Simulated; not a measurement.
**CdTe: the order of phases at one pressure**

Which of rocksalt, CsCl, zincblende, wurtzite, NiAs has the lowest enthalpy for CdTe at one common pressure? Methods of the runs shown: LAPW. Companion runs by PAW are cited.

Program: an electronic-structure code. Level of theory: DFT, PBE, all-electron LAPW, scalar-relativistic. These are calculated values, not measurements.

## Step 1: Starting point

Symmetry: Fm-3m, No. 225, cubic system. Conventional cell: a = 5.436 Å, b = 5.436 Å, c = 5.436 Å, α = 90.00°, β = 90.00°, γ = 90.00°. Around Cd (site symmetry m-3m) lie 6 Te at 2.72 Å. Te (site symmetry m-3m) is surrounded by 6 Cd at 2.72 Å.

Coordinates:

```cif
data_structure
_symmetry_space_group_name_H-M 'Fm-3m'
_symmetry_Int_Tables_number 225
_cell_length_a 5.4364
_cell_length_b 5.4364
_cell_length_c 5.4364
_cell_angle_alpha 90.000
_cell_angle_beta 90.000
_cell_angle_gamma 90.000
_cell_volume 160.67
loop_
_atom_site_label
_atom_site_type_symbol
_atom_site_symmetry_multiplicity
_atom_site_Wyckoff_symbol
_atom_site_fract_x
_atom_site_fract_y
_atom_site_fract_z
_atom_site_occupancy
Cd1 Cd 4 a 0.00000 0.00000 0.00000 1
Te1 Te 4 b 0.50000 0.00000 0.00000 1
```

The file gives the conventional cell by its symmetry; the runs use the cell typed in the input.

Atoms are numbered in the order of the input: Cd1, Te2.

## Step 2: Rocksalt relaxed under pressure, LAPW

Input file input.yaml:

```yaml
crystal:
  lattice:
    - [0.0, 2.7182008026, 2.7182008026]
    - [2.7182008026, 0.0, 2.7182008026]
    - [2.7182008026, 2.7182008026, 0.0]
  atoms:
    - { symbol: Cd, position: [0.0, 0.0, 0.0] }
    - { symbol: Te, position: [0.5, 0.5, 0.5] }
kpoints:
  mp_grid: { grid: [13, 13, 13] }
scf:
  occupations: { method: fermi_dirac, width: 0.05 }
hamiltonian:
  xc: pbe
  pseudopotentials: { kind: all_electron, lapw: { basis_error: 0.0005 } }
output:
  forces: true
  stress: true
  eigenvalues: true
relax:
  f_tol: 0.005
  max_steps: 12
  cell: { p_target: 40.0, stress_tol: 0.03 }
```

Command:

```bash
$ dft run input.yaml --threads 1 --pin off --max-ram 3584MiB --backend cpu --events-out ev --progress --plain --runs-dir out
```

Standard output, cut to the lines that bear on the results:

```text
[...]
LAPW: plane waves up to 9.118 Å⁻¹, error target 5.0e-4 eV per atom; small_component_spin mean_spin; Cd in spheres of 1.323 Å, 30 of its electrons in bands, Dirac shells []; Te in spheres of 1.314 Å, 24 of its electrons in bands, Dirac shells []
[...]
Pseudopotentials: kind: all_electron
Pseudopotential: Cd, LAPW, valence charge 30, Koelling and Harmon's equation, gaussian nucleus
Pseudopotential: Te, LAPW, valence charge 24, Koelling and Harmon's equation, gaussian nucleus
Functional definition: PBE
[...]
Crystal: 2 atoms, lattice volume = 40.167 Å³
Basis set: ecut = 316.7746743519476 eV, 531 PW (Γ), exchange–correlation at level 2
Bands: 33, of which v1, the nominal top of the filled ones, is band 27 counted from 1 (26 counted from 0)
Symmetry: 48 space group operations
Space group: Fm-3m (ITA 225), of the structure as read, at distance tolerance 3.4e-5 Å
k-points: 84 of 2197
[...]
SCF iter   1: F=—  HF=-337119.100824 eV  |F-HF|=—  |Δ(HF+E_count)|=         —  Δρ=2.60e-2  dr2=4.72e-1  ethr=8.72e-4  ⟨swp⟩=2.1  Hψ=17400  notcnv=0
[...]
relax step   1: F+E_penalty+E_count = -337118.85924323 eV  Δ(F+E_penalty+E_count) = +0.000e0 eV  max|allowed force component| = 1.726e-30 eV/Å  Δτ_max = 0.0000 Å  P = +40.020 GPa  Ω = 40.167 Å³  (9 SCF iters, accepted)
[...]
relax step   2: F+E_penalty+E_count = -337118.85924324 eV  Δ(F+E_penalty+E_count) = -9.779e-9 eV  max|allowed force component| = 2.243e-30 eV/Å  Δτ_max = 0.0000 Å  P = +40.019 GPa  Ω = 40.167 Å³  stress off target by 1.92e-2 GPa  SCF on the basis re-selected at this cell (its energy is [...]
SCF converged after 2 iterations
Free energy (F): -337118.859243 eV
[...]
E sigma→0 (E₀):  -337118.856982 eV
Entropy (-TS):   -0.004522 eV (-2.261 meV/atom)
Fermi energy:    19.213936 eV
[...]
--- Forces (eV/Å), atoms counted from 1 ---
  atom   1  Cd    -0.00000000    -0.00000000    -0.00000000
  atom   2  Te     0.00000000    -0.00000000    -0.00000000
[...]
--- Stress (GPa, compression-positive) ---
       40.019246      -0.000000       0.000000
       -0.000000      40.019246       0.000000
        0.000000       0.000000      40.019246
  P = ⅓ Tr σ = 40.0192 GPa (400.192 kbar)
--- Band table (eV; the first three rows and the last of 84) ---
[...]
--- Relaxed structure (1 steps of the walk, 1 accepted, 1 SCFs on fresh bases) ---
  F+E_penalty+E_count = -337118.85924324 eV   max|allowed force component| = 2.243e-30 eV/Å   (the final SCF, on the basis selected at the relaxed cell)
  cell:  # Å, volume = 40.1675 Å³
    - [0.0, 2.7182008026, 2.7182008026]
    - [2.7182008026, 0.0, 2.7182008026]
    - [2.7182008026, 2.7182008026, 0.0]
  atoms:
    - { symbol: Cd, position: [0.0, 0.0, 0.0] }
    - { symbol: Te, position: [0.5, 0.5, 0.5] }
```

Run time: 50 s. Hardware: 1 thread of Arm Neoverse V1, shared host; peak memory 0.58 GiB.

Relaxation path:

```
step  energy from step 1 (eV/cell)  largest force component (eV/Å)  pressure (GPa)  volume (Å³)
   1                        0.0000                          0.0000           40.02        40.17
   2                        0.0000                          0.0000           40.02        40.17
```

Step 1 is the start. Step 2 repeats the geometry before on a plane-wave basis chosen anew for that cell, so the energy can jump there without any move; the table keeps such jumps.

| input's cell | before | after | change |
| --- | --- | --- | --- |
| a (Å) | 3.844 | 3.844 | -0.0 % |
| b (Å) | 3.844 | 3.844 | -0.0 % |
| c (Å) | 3.844 | 3.844 | -0.0 % |
| volume (Å³/atom) | 20.08 | 20.08 | -0.0 % |

This run gives: pressure 40.02 GPa; no gap.

## Step 3: CsCl relaxed under pressure, LAPW

input.yaml: that of step 2 with these lines changed.

```diff
@@ -2,5 +2,5 @@
   lattice:
-    - [0.0, 2.7182008026, 2.7182008026]
-    - [2.7182008026, 0.0, 2.7182008026]
-    - [2.7182008026, 2.7182008026, 0.0]
+    - [3.3549820252, 0.0, 0.0]
+    - [0.0, 3.3549820252, 0.0]
+    - [0.0, 0.0, 3.3549820252]
   atoms:
```

Command:

```bash
$ dft run input.yaml --threads 1 --pin off --max-ram 3584MiB --backend cpu --events-out ev --progress --plain --runs-dir out
```

Standard output, cut to the lines that bear on the results:

```text
[...]
LAPW: plane waves up to 8.411 Å⁻¹, error target 5.0e-4 eV per atom; small_component_spin mean_spin; Cd in spheres of 1.419 Å, 20 of its electrons in bands, Dirac shells []; Te in spheres of 1.399 Å, 24 of its electrons in bands, Dirac shells []
[...]
[... 1 set-up line as earlier in the session ...]
Pseudopotential: Cd, LAPW, valence charge 20, Koelling and Harmon's equation, gaussian nucleus
[... 2 set-up lines as earlier in the session ...]
[...]
Crystal: 2 atoms, lattice volume = 37.763 Å³
Basis set: ecut = 269.56400407665734 eV, 389 PW (Γ), exchange–correlation at level 2
Bands: 27, of which v1, the nominal top of the filled ones, is band 22 counted from 1 (21 counted from 0)
[... 1 set-up line as earlier in the session ...]
Space group: Pm-3m (ITA 221), of the structure as read, at distance tolerance 3.4e-5 Å
k-points: 84 of 2197
[...]
Entropy (-TS):   -0.009218 eV (-4.609 meV/atom)
Fermi energy:    20.925871 eV
[...]
--- Forces (eV/Å), atoms counted from 1 ---
  atom   1  Cd    -0.00000000    -0.00000000    -0.00000000
  atom   2  Te     0.00000000    -0.00000000    -0.00000000
[...]
--- Stress (GPa, compression-positive) ---
       40.000398       0.000000       0.000000
        0.000000      40.000398       0.000000
        0.000000       0.000000      40.000398
  P = ⅓ Tr σ = 40.0004 GPa (400.004 kbar)
--- Band table (eV; the first three rows and the last of 84) ---
[...]
--- Relaxed structure (1 steps of the walk, 1 accepted, 1 SCFs on fresh bases) ---
  F+E_penalty+E_count = -337118.22323165 eV   max|allowed force component| = 1.670e-29 eV/Å   (the final SCF, on the basis selected at the relaxed cell)
  cell:  # Å, volume = 37.7634 Å³
    - [3.3549820252, 0.0, 0.0]
    - [0.0, 3.3549820252, 0.0]
    - [0.0, 0.0, 3.3549820252]
  atoms:
    - { symbol: Cd, position: [0.0, 0.0, 0.0] }
    - { symbol: Te, position: [0.49999999999999994, 0.49999999999999994, 0.49999999999999994] }
```

Run time: 37 s. Hardware: 1 thread of Arm Neoverse V1, shared host; peak memory 0.51 GiB.

Step by step:

```
step  energy from step 1 (eV/cell)  largest force component (eV/Å)  pressure (GPa)  volume (Å³)
   1                        0.0000                          0.0000           40.00        37.76
   2                        0.0000                          0.0000           40.00        37.76
```

Step 1 is the start. Step 2 repeats the geometry before on a plane-wave basis chosen anew for that cell, so the energy can jump there without any move; the table keeps such jumps.

| input's cell | before | after | change |
| --- | --- | --- | --- |
| a (Å) | 3.355 | 3.355 | +0.0 % |
| b (Å) | 3.355 | 3.355 | +0.0 % |
| c (Å) | 3.355 | 3.355 | +0.0 % |
| volume (Å³/atom) | 18.88 | 18.88 | +0.0 % |

In short: pressure 40.00 GPa; no gap.

## Step 4: Zincblende relaxed under pressure, LAPW

Input file input.yaml:

```yaml
crystal:
  lattice:
    - [0.0, 2.8777731523, 2.8777731523]
    - [2.8777731523, 0.0, 2.8777731523]
    - [2.8777731523, 2.8777731523, 0.0]
  atoms:
    - { symbol: Cd, position: [0.0, 0.0, 0.0] }
    - { symbol: Te, position: [0.25, 0.25, 0.25] }
kpoints:
  mp_grid: { grid: [12, 12, 12] }
scf:
  occupations: { method: fermi_dirac, width: 0.05 }
hamiltonian:
  xc: pbe
  pseudopotentials: { kind: all_electron, lapw: { basis_error: 0.0005 } }
output:
  forces: true
  stress: true
  eigenvalues: true
relax:
  f_tol: 0.005
  max_steps: 12
  cell: { p_target: 40.0, stress_tol: 0.03 }
```

Command:

```bash
$ dft run input.yaml --threads 1 --pin off --max-ram 3584MiB --backend cpu --events-out ev --progress --plain --runs-dir out
```

Standard output:

```text
The last accepted step is kept in <dir> (removed where the run ends without a failure and the disk answers)
LAPW: plane waves up to 10.096 Å⁻¹, error target 5.0e-4 eV per atom; small_component_spin mean_spin; Cd in spheres of 1.208 Å, 30 of its electrons in bands, Dirac shells []; Te in spheres of 1.209 Å, 24 of its electrons in bands, Dirac shells []
Engine: dft
[... 4 set-up lines as earlier in the session ...]
  parameter kappa = 0.804
  parameter beta = 0.06672455060314922
  exchange = pbe_x(kappa = kappa, mu = beta*pi^2/3)
  correlation = pbe_c(beta = beta)
Crystal: 2 atoms, lattice volume = 47.665 Å³
Basis set: ecut = 388.3474217069442 eV, 869 PW (Γ), exchange–correlation at level 2
Bands: 33, of which v1, the nominal top of the filled ones, is band 27 counted from 1 (26 counted from 0)
Symmetry: 24 space group operations
Space group: F-43m (ITA 216), of the structure as read, at distance tolerance 3.6e-5 Å
k-points: 72 of 1728 (time reversal used)
Non-local potential: Cd, projectors of the file, none
Non-local potential: Te, projectors of the file, none
Initial density: superposition of atomic densities (chi_scale 0.1, normalization cell, long waves kept (reshape's long-wave potential 0.00 eV rms))
Initial wavefunctions: plane waves of lowest kinetic energy (no species holds an atomic orbital)
Functional: x = pbe(κ = 0.804, μ = 0.2195149727645171), c = pbe(β = 0.06672455060314922)
iter 1 solved again at ethr=1.03e-3 eV; its pass at ethr=1.00e-1 eV (dr2=5.57e-1 eV) is discarded
SCF iter   1: F=—  HF=-337118.923955 eV  |F-HF|=—  |Δ(HF+E_count)|=         —  Δρ=2.78e-2  dr2=5.60e-1  ethr=1.03e-3  ⟨swp⟩=2.0  Hψ=14579  notcnv=0
preconditioner: auto → none  [insulator: Δε(μ)=1.794 eV  Ē_g=14.314 eV  σ=0.050 eV  W_gap=1.00  n_scr=14 (ndim 8)  ℏωp=22.8 eV  f_vac=0.141  D(μ)=0.00/eV (n_scr^D=0)  ε∞_Penn≈3.5]
iter 2 solved again at ethr=5.59e-5 eV; its pass at ethr=1.03e-3 eV (dr2=3.02e-2 eV) is discarded
SCF iter   2: F=—  HF=-337118.693178 eV  |F-HF|=—  |Δ(HF+E_count)|=   2.31e-1  Δρ=8.27e-3  dr2=3.02e-2  ethr=5.59e-5  ⟨swp⟩=2.0  Hψ=11988  notcnv=0
SCF iter   3: F=—  HF=-337118.661859 eV  |F-HF|=—  |Δ(HF+E_count)|=   3.13e-2  Δρ=5.09e-3  dr2=1.03e-2  ethr=5.59e-5  ⟨swp⟩=2.0  Hψ=6981  notcnv=0
SCF iter   4: F=—  HF=-337118.661046 eV  |F-HF|=—  |Δ(HF+E_count)|=         —  Δρ=1.85e-3  dr2=1.57e-3  ethr=1.90e-5  ⟨swp⟩=2.0  Hψ=6554  notcnv=0
the basis was enlarged: its passes take 134.0 KiB over the memory plan, 1 of 1 planned eigensolver slots
SCF iter   5: F=—  HF=-337118.661119 eV  |F-HF|=—  |Δ(HF+E_count)|=   7.27e-5  Δρ=3.36e-4  dr2=3.71e-5  ethr=2.91e-6  ⟨swp⟩=2.0  Hψ=6560  notcnv=0
SCF iter   6: F=—  HF=-337118.661137 eV  |F-HF|=—  |Δ(HF+E_count)|=   1.74e-5  Δρ=5.66e-5  dr2=1.17e-6  ethr=6.87e-8  ⟨swp⟩=3.0  Hψ=6698  notcnv=0
SCF iter   7: F=-337118.661139 eV  HF=-337118.661139 eV  |F-HF|=3.47e-8  |Δ(HF+E_count)|=   2.49e-6  Δρ=5.77e-6  dr2=1.57e-8  ethr=2.17e-9  ⟨swp⟩=3.0  Hψ=6937  notcnv=0
SCF 1 converged in 7 iterations: F = -337118.661139 eV  dr2 = 1.57e-8
relax step   1: F+E_penalty+E_count = -337118.66113913 eV  Δ(F+E_penalty+E_count) = +0.000e0 eV  max|allowed force component| = 7.170e-17 eV/Å  Δτ_max = 0.0000 Å  P = +40.013 GPa  Ω = 47.665 Å³  (7 SCF iters, accepted)
Initial density: handed on by an earlier stage of this run
Initial wavefunctions: those handed on with the density
iter 1 solved again at ethr=2.91e-11 eV; its pass at ethr=1.00e-1 eV (dr2=1.57e-8 eV) is discarded
SCF iter   1: F=—  HF=-337118.661139 eV  |F-HF|=—  |Δ(HF+E_count)|=         —  Δρ=5.77e-6  dr2=1.57e-8  ethr=2.91e-11  ⟨swp⟩=6.6  Hψ=11861  notcnv=0
preconditioner: auto → none  [insulator: Δε(μ)=1.585 eV  Ē_g=14.800 eV  σ=0.050 eV  W_gap=1.00  n_scr=14 (ndim 8)  ℏωp=22.8 eV  f_vac=0.180  D(μ)=0.00/eV (n_scr^D=0)  ε∞_Penn≈3.4]
SCF iter   2: F=-337118.661139 eV  HF=-337118.661139 eV  |F-HF|=1.18e-8  |Δ(HF+E_count)|=   3.00e-8  Δρ=3.28e-6  dr2=4.95e-9  ethr=2.91e-11  ⟨swp⟩=3.0  Hψ=6804  notcnv=0
SCF 2 converged in 2 iterations: F = -337118.661139 eV  dr2 = 4.95e-9
relax step   2: F+E_penalty+E_count = -337118.66113914 eV  Δ(F+E_penalty+E_count) = -4.657e-9 eV  max|allowed force component| = 6.708e-17 eV/Å  Δτ_max = 0.0000 Å  P = +40.013 GPa  Ω = 47.665 Å³  stress off target by 1.26e-2 GPa  SCF on the basis re-selected at this cell (its energy is not comparable with the rows above)  (2 SCF iters)
basis re-selected at this cell: Δ(F+E_penalty+E_count) = -4.657e-9 eV, ΔP = -0.000 GPa vs the last step (what re-selecting the basis moved, after the strain that the cell walked since its last selection, with what the two solves' SCF thresholds leave and, on support functions, any second-order correction that the steps lacked; it is no measure of the basis error at this ecutwfc). This SCF's stress stands 1.26e-2 GPa from its target on what of the cell is left free (relax.cell.stress_tol is 3.00e-2 GPa) and its largest allowed force component is 6.71e-17 eV/Å (relax.f_tol is 5.00e-3 eV/Å): within both
SCF converged after 2 iterations
Free energy (F): -337118.661139 eV
Harris-Foulkes:  -337118.661139 eV  (|F-HF|=1.18e-8)
Internal energy: -337118.661139 eV  (E = F + TS)
E sigma→0 (E₀):  -337118.661139 eV
Fermi energy:    16.464408 eV
--- Per-component energies (eV) ---
  E_band       = -5155.821916
  E_kinetic    = 354765.356129
  E_xc         = -9006.915814
  E_electrostatic = -682877.101455  (all electrons and nuclei)
  E_smearing   = -0.000000  (= −TS)
  E_closure    = 0.000000  (closes the sum)
  E_atoms      = -337115.932394  (free atoms, spherical and without spin; not in F)
  Σ components = -337118.661139   (vs F -337118.661139, Δ=0.00e0)
  Basis errors (estimates in eV, not in F): energy 2.1e-4 per atom: plane waves 1.9e-4 (1.2e-4 summed), levels above the bands 1.1e-68, relativity 2.3e-8, radial functions 1.8e-5, core shells 4.5e-7; eigenvalues (radial functions only) 2.8e-7; not estimated: angular momenta, meshes, grids; target (lapw.basis_error) 5.0e-4; muffin-tin radii Cd 1.208 Å, Te 1.209 Å
--- Forces (eV/Å), atoms counted from 1 ---
  atom   1  Cd    -0.00000000     0.00000000    -0.00000000
  atom   2  Te     0.00000000    -0.00000000    -0.00000000
  max |Σ_I F_I| component: 2.08e-17 eV/Å
--- Stress (GPa, compression-positive) ---
       40.012613      -0.000000      -0.000000
       -0.000000      40.012613       0.000000
       -0.000000       0.000000      40.012613
  P = ⅓ Tr σ = 40.0126 GPa (400.126 kbar)
--- Band table (eV; the first three rows and the last of 72) ---
  k-point 0: bands = ["-375.3151", "-375.3151", "-375.3143", "-375.3143", "-375.3143", "-144.1273", "-94.1793", "-94.1793", "-94.1793", "-87.9794", "-49.0530", "-49.0530", "-49.0530", "-21.5857", "-21.5857", "-21.5857", "-21.5548", "-21.5548", "1.7032", "5.3753", "5.3753", "5.3753", "5.9960", "5.9960", "15.6777", "15.6777", "15.6777", "17.5122", "19.8011", "19.8011", "19.8011", "23.3625", "25.4109"]
  k-point 1: bands = ["-375.3151", "-375.3151", "-375.3143", "-375.3143", "-375.3143", "-144.1273", "-94.1793", "-94.1793", "-94.1793", "-87.9794", "-49.0530", "-49.0530", "-49.0530", "-21.5858", "-21.5856", "-21.5856", "-21.5548", "-21.5548", "1.7567", "5.3878", "5.3878", "5.3964", "5.9938", "5.9938", "14.8075", "15.5382", "15.5382", "17.9837", "19.9116", "19.9757", "19.9757", "23.8111", "24.6727"]
  k-point 2: bands = ["-375.3151", "-375.3151", "-375.3143", "-375.3143", "-375.3143", "-144.1273", "-94.1793", "-94.1793", "-94.1793", "-87.9794", "-49.0531", "-49.0530", "-49.0530", "-21.5861", "-21.5854", "-21.5854", "-21.5546", "-21.5546", "1.9049", "5.4207", "5.4207", "5.4745", "5.9897", "5.9897", "13.3110", "15.2042", "15.2042", "18.2001", "20.3520", "20.3520", "20.5910", "24.0205", "24.1414"]
  k-point 71: bands = ["-375.3151", "-375.3151", "-375.3143", "-375.3143", "-375.3143", "-144.1273", "-94.1794", "-94.1793", "-94.1793", "-87.9793", "-49.0535", "-49.0533", "-49.0531", "-21.5868", "-21.5867", "-21.5835", "-21.5545", "-21.5527", "2.7498", "5.6196", "5.6964", "5.9290", "5.9573", "7.3150", "9.3611", "11.4713", "11.5591", "20.0849", "21.0086", "21.4589", "21.6010", "27.4233", "28.1004"]
--- Relaxed structure (1 steps of the walk, 1 accepted, 1 SCFs on fresh bases) ---
  F+E_penalty+E_count = -337118.66113914 eV   max|allowed force component| = 6.708e-17 eV/Å   (the final SCF, on the basis selected at the relaxed cell)
  cell:  # Å, volume = 47.6650 Å³
    - [0.0, 2.8777731523, 2.8777731523]
    - [2.8777731523, 0.0, 2.8777731523]
    - [2.8777731523, 2.8777731523, 0.0]
  atoms:
    - { symbol: Cd, position: [0.0, 0.0, 0.0] }
    - { symbol: Te, position: [0.25, 0.25, 0.25] }
```

It took 1.7 min on 1 thread of Arm Neoverse V1, shared host; peak memory 0.54 GiB.

The steps of the relaxation:

```
step  energy from step 1 (eV/cell)  largest force component (eV/Å)  pressure (GPa)  volume (Å³)
   1                        0.0000                          0.0000           40.01        47.66
   2                        0.0000                          0.0000           40.01        47.66
```

Step 1 is the start. Step 2 repeats the geometry before on a plane-wave basis chosen anew for that cell, so the energy can jump there without any move; the table keeps such jumps.

| input's cell | before | after | change |
| --- | --- | --- | --- |
| a (Å) | 4.070 | 4.070 | -0.0 % |
| b (Å) | 4.070 | 4.070 | -0.0 % |
| c (Å) | 4.070 | 4.070 | -0.0 % |
| volume (Å³/atom) | 23.83 | 23.83 | -0.0 % |

Result: pressure 40.01 GPa; gap on the k mesh 1.58 eV.

(Continued in part 2 of 2.)
